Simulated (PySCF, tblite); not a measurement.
**C₆H₁₂BrFSi: geometry, infrared bands and NMR shifts**

What infrared bands and NMR shifts should C₆H₁₂BrFSi (`FC[C@@H]([SiH2]CBr)C1CC1`) show?

Programs: tblite 0.8.0 and PySCF 2.14.0, with density-fitted response routines of our own. Each step states its level of theory. These are calculated values for one molecule in the gas phase, unless marked as measured. Atoms are numbered from 0 throughout.

**1. The starting structure**

21 atoms, charge 0, multiplicity 1; geometry from: force field or distance geometry start.

Bonds of the start (Å): F0–C1 1.38, C1–C2 1.53, C2–Si3 1.91, Si3–C4 1.85, C4–Br5 1.95, C2–C6 1.51, C6–C7 1.50, C7–C8 1.51, C8–C6 1.51, C1–H9 1.08, C1–H10 1.09, C2–H11 1.11, Si3–H12 1.47, Si3–H13 1.49, C4–H14 1.08, C4–H15 1.10, C6–H16 1.09, C7–H17 1.08, C7–H18 1.09, C8–H19 1.08, C8–H20 1.08.

**2. Optimising the geometry with GFN2-xTB**

What the job is given:

```
{"job": {"kind": "relax", "xc": "GFN2-xTB", "basis": "xTB"}, "charge": 0, "multiplicity": 1}
F      0.328200     1.740300     1.552600
C     -0.372300     1.885000     0.375800
C     -0.277400     0.570500    -0.409700
Si     1.514200     0.181000    -0.944500
C      2.583800    -0.134800     0.533800
Br     4.383100    -0.599400    -0.058100
C     -0.951700    -0.550500     0.349700
C     -2.443800    -0.720700     0.286900
C     -1.544700    -1.737700    -0.370700
H      0.059900     2.725300    -0.155000
H     -1.406100     2.124200     0.639300
H     -0.833600     0.728400    -1.352300
H      2.007900     1.325000    -1.728400
H      1.481200    -1.012300    -1.838700
H      2.238200    -0.964100     1.138200
H      2.693600     0.746400     1.179300
H     -0.488800    -0.732300     1.323700
H     -3.028200    -0.077000    -0.361500
H     -2.970400    -1.018400     1.193400
H     -1.457200    -2.710100     0.097000
H     -1.525000    -1.751900    -1.451300
```

Run with:

```sh
OMP_NUM_THREADS=1 python probes_run.py task.json out
```

One launch serves the whole session: the jobs run in the order shown.

Log:

```text
step      E/eV     max force
  0    -802.19758    1.417
  1    -802.24478    0.449
  2    -802.25353    0.233
  3    -802.25839    0.226
  4    -802.26232    0.181
  5    -802.26578    0.121
  6    -802.26796    0.105
  7    -802.26934    0.075
  8    -802.27032    0.068
  9    -802.27122    0.058
 10    -802.27202    0.054
 11    -802.27273    0.066
 12    -802.27328    0.049
 13    -802.27371    0.057
 14    -802.27413    0.057
 15    -802.27467    0.061
 16    -802.27535    0.067
 17    -802.27605    0.065
 18    -802.27660    0.047
 19    -802.27701    0.048
 20    -802.27737    0.044
 21    -802.27771    0.045
 22    -802.27806    0.049
 23    -802.27846    0.051
 24    -802.27893    0.078
 25    -802.27947    0.078
 26    -802.27994    0.050
 27    -802.28029    0.039
 28    -802.28053    0.046
 29    -802.28074    0.045
 30    -802.28096    0.035
 31    -802.28118    0.041
 32    -802.28140    0.036
 33    -802.28159    0.035
 34    -802.28173    0.024
 35    -802.28185    0.022
 36    -802.28193    0.018
 37    -802.28199    0.017
 38    -802.28203    0.014
 39    -802.28207    0.012
 40    -802.28211    0.014
 41    -802.28215    0.016
 42    -802.28219    0.017
 43    -802.28223    0.014
 44    -802.28227    0.016
 45    -802.28232    0.018
 46    -802.28236    0.019
 47    -802.28241    0.018
 48    -802.28246    0.017
 49    -802.28250    0.018
 50    -802.28254    0.013
 51    -802.28257    0.015
 52    -802.28260    0.016
 53    -802.28264    0.021
 54    -802.28268    0.018
 55    -802.28272    0.013
 56    -802.28275    0.017
 57    -802.28280    0.022
 58    -802.28286    0.023
 59    -802.28292    0.018
 60    -802.28298    0.020
 61    -802.28304    0.023
 62    -802.28313    0.032
 63    -802.28323    0.033
 64    -802.28333    0.028
 65    -802.28341    0.018
 66    -802.28349    0.037
 67    -802.28362    0.048
 68    -802.28376    0.040
 69    -802.28387    0.023
 70    -802.28394    0.020
 71    -802.28399    0.028
 72    -802.28404    0.030
 73    -802.28413    0.018
 74    -802.28419    0.015
 75    -802.28424    0.017
 76    -802.28429    0.018
 77    -802.28433    0.013
 78    -802.28436    0.013
 79    -802.28439    0.013
 80    -802.28443    0.015
 81    -802.28447    0.014
 82    -802.28451    0.012
 83    -802.28454    0.012
 84    -802.28458    0.015
 85    -802.28463    0.020
 86    -802.28471    0.021
 87    -802.28480    0.025
 88    -802.28490    0.027
 89    -802.28501    0.024
 90    -802.28512    0.023
 91    -802.28522    0.019
 92    -802.28529    0.018
 93    -802.28535    0.016
 94    -802.28541    0.020
 95    -802.28547    0.019
 96    -802.28554    0.019
 97    -802.28561    0.015
 98    -802.28566    0.014
 99    -802.28569    0.009
```

Hardware: 1 thread of Intel Xeon 6975P-C, shared host.

Along the way: (not every step is listed)

```tsv
step	energy from step 0 (eV)	largest force (eV/Å)
0	0.0000	1.4168
1	-0.0472	0.4485
2	-0.0559	0.2327
3	-0.0608	0.2260
4	-0.0647	0.1808
5	-0.0682	0.1207
6	-0.0704	0.1048
7	-0.0718	0.0754
8	-0.0727	0.0678
16	-0.0778	0.0672
24	-0.0813	0.0781
32	-0.0838	0.0356
40	-0.0845	0.0142
48	-0.0849	0.0175
56	-0.0852	0.0166
64	-0.0857	0.0277
72	-0.0865	0.0304
80	-0.0869	0.0146
88	-0.0873	0.0266
94	-0.0878	0.0204
95	-0.0879	0.0190
96	-0.0880	0.0186
97	-0.0880	0.0154
98	-0.0881	0.0136
99	-0.0881	0.0095
```

Distances of close pairs at the start and the end, largest changes first:

```tsv
bond	before (Å)	after (Å)	change (Å)
Si3–C4	1.852	1.905	+0.053
Si3–H13	1.492	1.465	-0.026
C2–H11	1.106	1.093	-0.013
C1–C2	1.534	1.521	-0.013
C6–C8	1.510	1.497	-0.013
C4–H15	1.098	1.086	-0.011
C1–H9	1.084	1.094	+0.010
C7–H18	1.090	1.080	-0.010
```

The next job starts from the end point, and lists it.

**3. Vibrational analysis with GFN2-xTB**

What the job is given:

```
{"job": {"kind": "ir", "xc": "GFN2-xTB", "basis": "xTB"}, "charge": 0, "multiplicity": 1}
F      0.478714     1.940731     1.393829
C     -0.414082     1.950123     0.343523
C     -0.336051     0.643618    -0.431532
Si     1.458195     0.230490    -0.956929
C      2.514265    -0.262500     0.549812
Br     4.263714    -0.809255    -0.117787
C     -0.949034    -0.481992     0.373187
C     -2.415032    -0.777243     0.259003
C     -1.409227    -1.729041    -0.315572
H     -0.144218     2.806916    -0.281133
H     -1.405661     2.104956     0.782465
H     -0.927786     0.785143    -1.339023
H      2.078676     1.398398    -1.589402
H      1.422444    -0.914789    -1.870213
H      2.122904    -1.116057     1.097203
H      2.692232     0.552871     1.245429
H     -0.506533    -0.594474     1.356070
H     -3.001064    -0.184296    -0.427779
H     -2.955166    -1.072811     1.145786
H     -1.261205    -2.680073     0.172547
H     -1.315006    -1.773772    -1.389958
```

Log:

```text
mode    cm-1     km/mol
  1      24.3      0.33
  2      45.6      7.16
  3      72.1      0.57
  4      78.4      4.37
  5      82.8      2.99
  6     132.6      0.41
  7     145.0      4.30
  8     208.6      5.30
  9     260.6      4.23
 10     316.3      1.37
 11     400.5      5.10
 12     447.9     42.12
 13     559.7      6.39
 14     573.2     28.58
 15     612.4      2.40
 16     678.8    111.44
 17     730.6     45.76
 18     735.9     50.54
 19     757.1    173.47
 20     780.4    229.50
 21     805.1     43.44
 22     845.4      5.18
 23     864.7      0.55
 24     960.1     60.50
 25     981.2      6.93
 26    1002.7     26.20
 27    1013.4     13.30
 28    1072.8      0.46
 29    1075.9      3.29
 30    1078.2      5.26
 31    1091.0     32.04
 32    1114.3      0.14
 33    1152.6     15.45
 34    1157.8      0.15
 35    1174.4      3.82
 36    1200.6     13.05
 37    1234.1      2.59
 38    1245.8      2.11
 39    1267.3      2.44
 40    1327.0      9.44
 41    1397.0      3.89
 42    1417.4     15.30
 43    1441.2      0.07
 44    1452.8      1.38
 45    1492.2      1.74
 46    2262.2    318.55
 47    2272.6    150.98
 48    2938.9     40.09
 49    2951.6     16.58
 50    2960.3     51.13
 51    3009.7      6.71
 52    3019.9      2.79
 53    3042.4     25.71
 54    3083.7     24.45
 55    3089.3      4.26
 56    3091.3     26.30
 57    3108.6     62.09
```

Hardware: 1 thread of Intel Xeon 6975P-C, shared host.

Which atoms move in the most intense modes:

```tsv
cm⁻¹	km/mol	atoms
679	111.4	C2 28 %, H12 20 %, H13 17 %
757	173.5	H13 41 %, H12 40 %
780	229.5	Si3 24 %, C2 16 %, H13 11 %
960	60.5	C1 31 %, F0 25 %, H11 19 %
2262	318.6	H12 85 %, H13 11 %
2273	151.0	H13 86 %, H12 12 %
2960	51.1	H11 72 %, H9 20 %
3109	62.1	H19 31 %, H20 26 %, H18 20 %, H17 12 %
```

**4. NMR shieldings: PBE0/pcSseg-1**

Settings changed since step 3:

```diff
@@ -1,2 +1,2 @@
-{"job": {"kind": "ir", "xc": "GFN2-xTB", "basis": "xTB"}, "charge": 0, "multiplicity": 1}
+{"job": {"kind": "nmr", "xc": "PBE0", "basis": "pcSseg-1"}, "charge": 0, "multiplicity": 1}
 F      0.478714     1.940731     1.393829
```

Level: GIAO PBE0/pcSseg-1 NMR shielding, non-relativistic, gas phase.

Log:

```text
coarse grid: 79792 points
cycle   1  E = -3198.1360507148  dE = -2.631e-01  |g| = 8.525e-01  |ddm| = 4.098e+00
cycle   2  E = -3198.1162885769  dE =  1.976e-02  |g| = 7.511e-01  |ddm| = 9.369e-01
cycle   3  E = -3198.1941087534  dE = -7.782e-02  |g| = 2.047e-01  |ddm| = 6.672e-01
cycle   4  E = -3198.2005252783  dE = -6.417e-03  |g| = 3.927e-02  |ddm| = 1.508e-01
cycle   5  E = -3198.2007504796  dE = -2.252e-04  |g| = 1.108e-02  |ddm| = 3.648e-02
cycle   6  E = -3198.2007796236  dE = -2.914e-05  |g| = 2.134e-03  |ddm| = 1.172e-02
cycle   7  E = -3198.2007804015  dE = -7.778e-07  |g| = 8.017e-04  |ddm| = 2.520e-03
final grid: 168320 points
cycle   8  E = -3198.2007231634  dE = -4.461e-08  |g| = 1.111e-03  |ddm| = 3.444e-03
cycle   9  E = -3198.2007228700  dE =  2.934e-07  |g| = 1.571e-03  |ddm| = 2.272e-03
cycle  10  E = -3198.2007234581  dE = -5.881e-07  |g| = 9.432e-05  |ddm| = 1.323e-03
cycle  11  E = -3198.2007234603  dE = -2.211e-09  |g| = 1.463e-05  |ddm| = 9.324e-05
cycle  12  E = -3198.2007234604  dE = -5.002e-11  |g| = 7.300e-06  |ddm| = 2.427e-05
converged SCF energy = -3198.2007234604

GIAO shielding tensors (ppm)
atom      isotropic    diamagn.    paramagn.     s11        s22        s33       span
  0 F      416.660     477.300     -60.640    370.521    412.721    466.737     96.216
  1 C       96.577     240.984    -144.407     60.849     85.077    143.806     82.957
  2 C      147.573     252.020    -104.448    131.352    152.154    159.212     27.860
  3 Si     382.607     880.180    -497.573    347.416    376.884    423.521     76.105
  4 C      165.862     251.552     -85.689    144.604    151.736    201.247     56.643
  5 Br    2463.281    3119.998    -656.717   2112.673   2214.247   3062.922    950.249
  6 C      174.003     248.859     -74.856    143.105    166.648    212.256     69.151
  7 C      177.571     255.659     -78.088    142.980    175.957    213.776     70.796
  8 C      179.677     252.333     -72.656    149.909    177.222    211.900     61.991
  9 H       26.728      29.272      -2.544     22.615     26.190     31.380      8.765
 10 H       26.664      29.490      -2.825     21.617     27.295     31.082      9.465
 11 H       32.015      33.942      -1.926     27.698     31.463     36.885      9.187
 12 H       27.410      29.465      -2.055     23.291     26.725     32.213      8.922
 13 H       27.450      29.916      -2.465     23.187     27.980     31.185      7.998
 14 H       28.762      31.430      -2.668     21.060     28.739     36.488     15.428
 15 H       28.734      30.045      -1.311     20.406     28.831     36.965     16.559
 16 H       30.763      33.897      -3.134     24.211     30.090     37.987     13.776
 17 H       31.697      32.286      -0.589     26.097     28.931     40.064     13.967
 18 H       31.049      31.048       0.001     25.049     26.453     41.645     16.596
 19 H       30.979      30.953       0.026     25.852     26.166     40.920     15.068
 20 H       31.523      32.047      -0.524     26.686     28.630     39.253     12.566
```

It took 56 s on 1 thread of Intel Xeon 6975P-C, shared host; peak memory 1.1 GiB.

Shifts follow as δ = σ(reference) − σ, with reference shieldings (ppm) from runs at the same level and on the same kind of geometry: ¹H TMS 31.72, ¹³C TMS 186.9, ²⁹Si TMS 349.2, ¹⁹F CFCl3 170.9, ⁷⁹Br HBr 2622. The references are single molecules in the gas phase, so shifts against H2O, NH3, PH3, H3PO4 or CFCl3 are not on the usual liquid scales and can be off by tens of ppm.

```tsv
atoms	environment	σ (ppm)	δ (ppm)	δ scaled to CDCl3
C1	sp3 CH2 bonded to F	96.6	90.3	86.3
C2	sp3 CH bonded to Si	147.6	39.4	36.5
C4	sp3 CH2 bonded to Br and Si	165.9	21.1	3.8
C6	three-membered-ring carbon	174.0	12.9	10.7
C7	three-membered-ring carbon	177.6	9.4	7.2
C8	three-membered-ring carbon	179.7	7.2	5.2
H10	hydrogen on an sp3 CH2 bonded to F	26.66	5.05	4.87
H9	hydrogen on an sp3 CH2 bonded to F	26.73	4.99	4.81
H12	hydrogen on a silicon bonded to 2 C	27.41	4.31	–
H13	hydrogen on a silicon bonded to 2 C	27.45	4.27	–
H15	hydrogen on an sp3 CH2 bonded to Br and Si	28.73	2.98	2.92
H14	hydrogen on an sp3 CH2 bonded to Br and Si	28.76	2.95	2.89
H16	hydrogen on a three-membered-ring carbon	30.76	0.95	1.01
H19	hydrogen on a three-membered-ring carbon	30.98	0.74	0.80
H18	hydrogen on a three-membered-ring carbon	31.05	0.67	0.73
H20	hydrogen on a three-membered-ring carbon	31.52	0.19	0.29
H17	hydrogen on a three-membered-ring carbon	31.70	0.02	0.12
H11	hydrogen on an sp3 CH bonded to Si	32.02	-0.30	-0.18
F0	fluorine on an sp3 carbon	416.7	-245.7	–
Si3	silicon bonded to 2 C, 2 H	382.6	-33.4	–
Br5	bromine bonded to C	2463	159	–
```

The scaled column applies a straight-line fit of computed shieldings to shifts measured in CDCl3, with any fitted terms for Cl, Br or S neighbours, and one for carbons that bear F (root-mean-square error 0.16 ppm for H, 1.9 ppm for C).

Charges from the same density, by scheme (e):

```tsv
atoms	Mulliken	IAO	Hirshfeld	ESP fit
F0	-0.35	-0.34	-0.11	-0.21
C1	0.24	0.05	0.02	0.00
C2	-0.55	-0.39	-0.11	-0.31
Si3	0.73	0.76	0.32	0.44
C4	-0.49	-0.57	-0.14	-0.65
Br5	-0.19	-0.06	-0.06	-0.08
C6	-0.29	-0.14	-0.04	0.19
C7	-0.18	-0.30	-0.09	-0.41
C8	-0.18	-0.30	-0.09	-0.26
```

Mayer bond orders: F0–C1 0.86, C1–C2 1.04, C2–Si3 0.83, Si3–C4 0.84, C4–Br5 0.98, C2–C6 0.97, C6–C7 0.96, C7–C8 0.98, C8–C6 0.96.

Ring of atoms C6, C7, C8: NICS(0) -43.9, NICS(1) -8.6, NICS(1)zz -21.7 ppm (means of both faces).

In rings of three or four atoms NICS is ruled by the nearby σ bonds, so it says little on aromaticity.

The fields below are evaluated on a grid from the run's orbitals.

Frontier orbitals at PBE0/pcSseg-1, with the share of their density that lies nearest to each atom:

```tsv
orbital	energy (eV)	lies on
HOMO	-7.46	Br5 62 %; C2, C4 about 8 % each; Si3 6 %
LUMO	-0.03	Br5 40 %; C4 26 %; H14 8 %
```

ELF in a plane through or near 7 of the atoms.

Values, 10 rows by 14 columns:
```
0.00 0.00 0.00 0.00 0.00 0.00 0.00 0.00 0.00 0.00 0.00 0.00 0.00 0.00
0.00 0.00 0.00 0.00 0.00 0.00 0.01 0.01 0.01 0.00 0.00 0.00 0.00 0.00
0.00 0.00 0.00 0.00 0.00 0.00 0.07 0.31 0.97 0.10 0.00 0.00 0.00 0.00
0.00 0.00 0.00 0.00 0.00 0.27 0.45 0.23 0.96 0.02 0.00 0.00 0.00 0.00
0.00 0.00 0.01 0.01 0.18 0.05 0.07 0.42 0.30 0.45 0.36 0.03 0.00 0.00
0.00 0.37 0.71 0.26 0.58 0.83 0.15 0.52 0.28 0.21 0.71 0.12 0.00 0.00
0.00 0.57 0.57 0.44 0.59 0.56 0.03 0.28 0.67 0.62 0.32 0.03 0.00 0.00
0.00 0.17 0.75 0.88 0.31 0.01 0.00 0.04 0.98 0.98 0.06 0.00 0.00 0.00
0.00 0.00 0.20 0.45 0.05 0.00 0.00 0.00 0.39 0.40 0.00 0.00 0.00 0.00
0.00 0.00 0.00 0.00 0.00 0.00 0.00 0.00 0.00 0.00 0.00 0.00 0.00 0.00
```
The map spans 13.3 Å across and 10.7 Å up, centred on the molecule. Atoms in the plane (x, y in Å): C1 (0.0, 2.0), C4 (-2.4, -0.7), Br5 (-4.0, -1.6), C6 (1.0, -0.3), C7 (2.5, -0.3), H10 (1.0, 2.4), H19 (1.7, -2.4).

On the surface of density 0.002 e/bohr³ the electrostatic potential runs from -0.84 V near F0 to 1.09 V near H11.

**5. What came out**

| quantity | value |
| --- | --- |
| strongest single infrared mode (GFN2-xTB) | 2262 cm⁻¹, 319 km/mol |
| zero-point energy (GFN2-xTB) | 102.0 kcal/mol |
| ¹³C shifts against TMS (PBE0/pcSseg-1) | 90.3, 39.4, 21.1, 12.9, 9.4, 7.2 ppm |
| ¹H shifts against TMS (PBE0/pcSseg-1) | 5.05, 4.99, 4.31, 4.27, 2.98, 2.95, 0.95, 0.74, 0.67, 0.19, 0.02, -0.30 ppm |
| ¹⁹F shifts against CFCl3 (PBE0/pcSseg-1) | -245.7 ppm |
| ²⁹Si shifts against TMS (PBE0/pcSseg-1) | -33.4 ppm |
| ⁷⁹Br shifts against HBr (PBE0/pcSseg-1) | 159 ppm |
| surface potential, least and greatest | -0.84 V and 1.09 V |

Relaxing lowered the energy by 0.088 eV in 99 steps; the close pair that moved most is Si3–C4, from 1.852 to 1.905 Å. No mode is imaginary among the 57: a minimum at this level. The strongest single mode, at 2262 cm⁻¹, moves mainly H12. GFN2-xTB is a fitted tight-binding method: band positions and strengths are rough. Its intensities can rank the bands wrongly. C4 stands next to heavy halogen, whose spin-orbit shielding this run leaves out, so the computed shift lies too far downfield, most of all for carbon beside Br or I. At PBE0/pcSseg-1: The largest span, 950 ppm, is at Br5, where the paramagnetic term is -657 ppm. Spin-orbit coupling is left out, which matters for shieldings and couplings at and beside the heavy atoms.
